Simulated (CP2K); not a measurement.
**SiH3I (SMILES [SiH3]I) at PBE/DZVP-MOLOPT-SR-GTH (core potential)**

Aim: the vertical ionisation energy of SiH3I at PBE/DZVP-MOLOPT-SR-GTH (core potential), from 2 runs. 

The calculation is run with CP2K 2026.2.

2 further runs of the same task are left out: 1 that didn't finish, 1 set aside as unsound or not needed.

### 1 The structure to begin with

The species is SiH3I (5 atoms), meant as a singlet with charge 0. As SMILES, `[SiH3]I`. Geometry: relaxed at PBE0-D4/def2-TZVP.

Bond lengths: Si1–I2 2.439 Å, Si1–H3 1.481 Å, Si1–H4 1.481 Å, Si1–H5 1.481 Å. Angles: I2–Si1–H3 108.5°, I2–Si1–H4 108.5°, I2–Si1–H5 108.4°, H3–Si1–H4 110.5°, H3–Si1–H5 110.5°, H4–Si1–H5 110.5°.

### 2 The energy at PBE/DZVP-MOLOPT-SR-GTH (core potential)

The input, molecule.xyz:

```xyz
5

Si    -0.165600     0.069300    -0.077300
I      1.907700    -0.923300     0.737800
H     -1.144400     0.089000     1.033900
H     -0.671300    -0.755700    -1.198400
H      0.123500     1.447000    -0.537300
```

The input, qs.inp:

```
&GLOBAL
   PROJECT_NAME qs
   RUN_TYPE ENERGY
   PRINT_LEVEL MEDIUM
&END GLOBAL
&FORCE_EVAL
   METHOD QUICKSTEP
   &DFT
      BASIS_SET_FILE_NAME BASIS_MOLOPT
      POTENTIAL_FILE_NAME GTH_POTENTIALS
      &QS
         METHOD GPW
         EPS_DEFAULT 1.0E-10
      &END QS
      &MGRID
         CUTOFF 400
         REL_CUTOFF 50
         NGRIDS 4
      &END MGRID
      &POISSON
         PERIODIC NONE
         POISSON_SOLVER MULTIPOLE
      &END POISSON
      &SCF
         SCF_GUESS ATOMIC
         EPS_SCF 1.0E-06
         MAX_SCF 40
         &OT
            MINIMIZER DIIS
            PRECONDITIONER FULL_ALL
         &END OT
         &OUTER_SCF
            EPS_SCF 1.0E-06
            MAX_SCF 5
         &END OUTER_SCF
      &END SCF
      &XC
         &XC_FUNCTIONAL PBE
         &END XC_FUNCTIONAL
      &END XC
      &PRINT
         &MOMENTS
            PERIODIC F
            REFERENCE COM
            MAX_MOMENT 1
         &END MOMENTS
         &MO_CUBES
            NLUMO 1
            NHOMO -1
            WRITE_CUBE F
         &END MO_CUBES
         &HIRSHFELD OFF
         &END HIRSHFELD
      &END PRINT
   &END DFT
   &SUBSYS
      &CELL
         ABC 10.1 9.4 9.2
         PERIODIC NONE
      &END CELL
      &TOPOLOGY
         COORD_FILE_NAME molecule.xyz
         COORD_FILE_FORMAT XYZ
         &CENTER_COORDINATES
         &END CENTER_COORDINATES
      &END TOPOLOGY
      &KIND Si
         BASIS_SET DZVP-MOLOPT-SR-GTH-q4
         POTENTIAL GTH-PBE-q4
      &END KIND
      &KIND I
         BASIS_SET DZVP-MOLOPT-SR-GTH-q7
         POTENTIAL GTH-PBE-q7
      &END KIND
      &KIND H
         BASIS_SET DZVP-MOLOPT-SR-GTH-q1
         POTENTIAL GTH-PBE-q1
      &END KIND
   &END SUBSYS
&END FORCE_EVAL
```

On the command line:

```sh
$ OMP_NUM_THREADS=1 cp2k.psmp -i qs.inp -o qs.out
```

The program printed (excerpt; [...] marks lines left out):

```text
CP2K| version string:                                       CP2K version 2026.2
[...]
 GLOBAL| Method name                                                        CP2K
[...]
 GLOBAL| Run type                                                         ENERGY
[...]
 DFT| Spin restricted Kohn-Sham (RKS) calculation                            RKS
 DFT| Multiplicity                                                             1
[...]
 DFT| Charge                                                                   0
[...]
 FUNCTIONAL| PBE:
 QS| Method:                                                                 GPW
[...]
 QS| Density cutoff [a.u.]:                                                200.0
[...]
 QS| Relative density cutoff [a.u.]:                                        25.0
[...]
                             - Atoms:                                          5
[...]
                             - Spherical basis functions:                     41
[...]
 Number of electrons:                                                         14
[...]
     1 OT DIIS     0.15E+00    1.5     0.21794187       -16.5147277233 -1.65E+01
[...]
    19 OT DIIS     0.15E+00    1.7     0.00000046       -17.1633143765 -1.48E-11
  *** SCF run converged in    19 steps ***
[...]
  Overlap energy of the core charge distribution:               0.00000003071047
  Self energy of the core charge distribution:                -39.17270858496354
  Core Hamiltonian energy:                                      8.58817742345327
  Hartree energy:                                              17.90998938067585
  Exchange-correlation energy:                                 -4.48877262641932
  Total energy:                                               -17.16331437654328
[...]
                     Mulliken Population Analysis
 #  Atom  Element  Kind  Atomic population                           Net charge
       1     Si       1          4.091265                             -0.091265
       2     I        2          7.092932                             -0.092932
       3     H        3          0.938992                              0.061008
       4     H        3          0.938734                              0.061266
       5     H        3          0.938078                              0.061922
 # Total charge                             14.000000                  0.000000
[...]
  Dipole moment [Debye]
    X= -0.9363946E+00 Y=  0.4657125E+00 Z= -0.3790075E+00  Total=      1.1123712
[...]
 HOMO - LUMO gap [eV] :    4.982430
 ENERGY| Total FORCE_EVAL ( QS ) energy [hartree]            -17.163314376543280
[...]
```

Run time: 37 s. Hardware: 1 thread of Intel Xeon Platinum 8488C (Sapphire Rapids), shared host; peak memory 0.79 GiB.

### 3 The doublet cation

molecule.xyz is that of step 2.

The input, molecule.inp:

```
&FORCE_EVAL
    METHOD Quickstep
    &DFT
        BASIS_SET_FILE_NAME BASIS_MOLOPT
        POTENTIAL_FILE_NAME GTH_POTENTIALS
        CHARGE 1
        MULTIPLICITY 2
        LSD T
        ! Quickstep
        &QS
            METHOD GPW
            EPS_DEFAULT 1.0E-10
        &END QS
        &MGRID
            CUTOFF 400
            REL_CUTOFF 50
            NGRIDS 4
        &END MGRID
        ! cluster boundary conditions
        &POISSON
            PERIODIC NONE
            POISSON_SOLVER MULTIPOLE
        &END POISSON
        ! self-consistent field
        &SCF
            SCF_GUESS ATOMIC
            EPS_SCF 1.0E-06
            MAX_SCF 30
            &OT
                MINIMIZER DIIS
                PRECONDITIONER FULL_ALL
            &END OT
            &OUTER_SCF
                EPS_SCF 1.0E-06
                MAX_SCF 10
            &END OUTER_SCF
        &END SCF
        &XC
            &XC_FUNCTIONAL PBE
            &END XC_FUNCTIONAL
        &END XC
        &PRINT
            &MOMENTS
                PERIODIC F
                REFERENCE COM
                MAX_MOMENT 1
            &END MOMENTS
            &MO_CUBES
                NLUMO 5
                NHOMO -1
                WRITE_CUBE F
            &END MO_CUBES
            &HIRSHFELD OFF
            &END HIRSHFELD
        &END PRINT
    &END DFT
    ! structure
    &SUBSYS
        &CELL
            ABC 10.1 9.4 9.2
            PERIODIC NONE
        &END CELL
        &TOPOLOGY
            COORD_FILE_NAME molecule.xyz
            COORD_FILE_FORMAT XYZ
            &CENTER_COORDINATES
            &END CENTER_COORDINATES
        &END TOPOLOGY
        &KIND Si
            BASIS_SET DZVP-MOLOPT-SR-GTH-q4
            POTENTIAL GTH-PBE-q4
        &END KIND
        &KIND I
            BASIS_SET DZVP-MOLOPT-SR-GTH-q7
            POTENTIAL GTH-PBE-q7
        &END KIND
        &KIND H
            BASIS_SET DZVP-MOLOPT-SR-GTH-q1
            POTENTIAL GTH-PBE-q1
        &END KIND
    &END SUBSYS
&END FORCE_EVAL

&GLOBAL
    PROJECT_NAME molecule
    RUN_TYPE ENERGY
    PRINT_LEVEL MEDIUM
&END GLOBAL
```

On the command line:

```sh
$ OMP_NUM_THREADS=1 cp2k.psmp -i molecule.inp -o molecule.out
```

The program printed (excerpt; [...] marks lines left out):

```text
CP2K| version string:                                       CP2K version 2026.2
[...]
 GLOBAL| Method name                                                        CP2K
[...]
 GLOBAL| Run type                                                         ENERGY
[...]
 DFT| Spin unrestricted (spin-polarized) Kohn-Sham calculation               UKS
 DFT| Multiplicity                                                             2
[...]
 DFT| Charge                                                                   1
[...]
 FUNCTIONAL| PBE:
 QS| Method:                                                                 GPW
[...]
 QS| Density cutoff [a.u.]:                                                200.0
[...]
 QS| Relative density cutoff [a.u.]:                                        25.0
[...]
                             - Atoms:                                          5
[...]
                             - Spherical basis functions:                     41
[...]
 Number of electrons:                                                          7
[...]
     1 OT DIIS     0.15E+00    2.8     0.12061749       -16.0771876362 -1.61E+01
[...]
     7 OT DIIS     0.15E+00    4.6     0.00000084       -16.8050111209 -2.38E-08
  *** SCF run converged in     7 steps ***
[...]
  Overlap energy of the core charge distribution:               0.00000003071047
  Self energy of the core charge distribution:                -39.17270858496354
  Core Hamiltonian energy:                                      8.31338460640755
  Hartree energy:                                              18.25487830302417
  Exchange-correlation energy:                                 -4.20056547612417
  Total energy:                                               -16.80501112094552
[...]
  Dipole moment [Debye]
    X= -0.2419595E+01 Y=  0.1360748E+01 Z= -0.1040255E+01  Total=      2.9644912
[...]
 HOMO - LUMO gap [eV] :    0.042314
 ENERGY| Total FORCE_EVAL ( QS ) energy [hartree]            -16.805011120945522
[...]
```

It took 2.1 min on 1 thread of Intel Xeon Platinum 8488C (Sapphire Rapids), shared host; peak memory 0.99 GiB.

### 4 Summary of results

At PBE/DZVP-MOLOPT-SR-GTH (core potential):

| quantity | value |
| --- | --- |
| singlet SiH3I: total energy | -17.16331 Eh |
| singlet SiH3I: dipole moment | 1.11 D |
| singlet SiH3I: HOMO energy | -6.46 eV |
| singlet SiH3I: LUMO energy | -1.48 eV |
| singlet SiH3I: HOMO–LUMO gap | 4.98 eV |
| doublet cation: total energy | -16.80501 Eh |
| doublet cation: HOMO energy (highest over α and β) | -12.98 eV |
| doublet cation: LUMO energy (lowest over α and β) | -12.93 eV |
| doublet cation: ⟨S²⟩ | 0.752 |
| vertical ionisation energy (to the doublet cation) | 9.750 eV |

In words: Removing an electron at fixed nuclei costs 9.75 eV (225 kcal/mol). −ε(HOMO) before ionisation, 6.46 eV, is 3.29 eV below this ionisation energy.
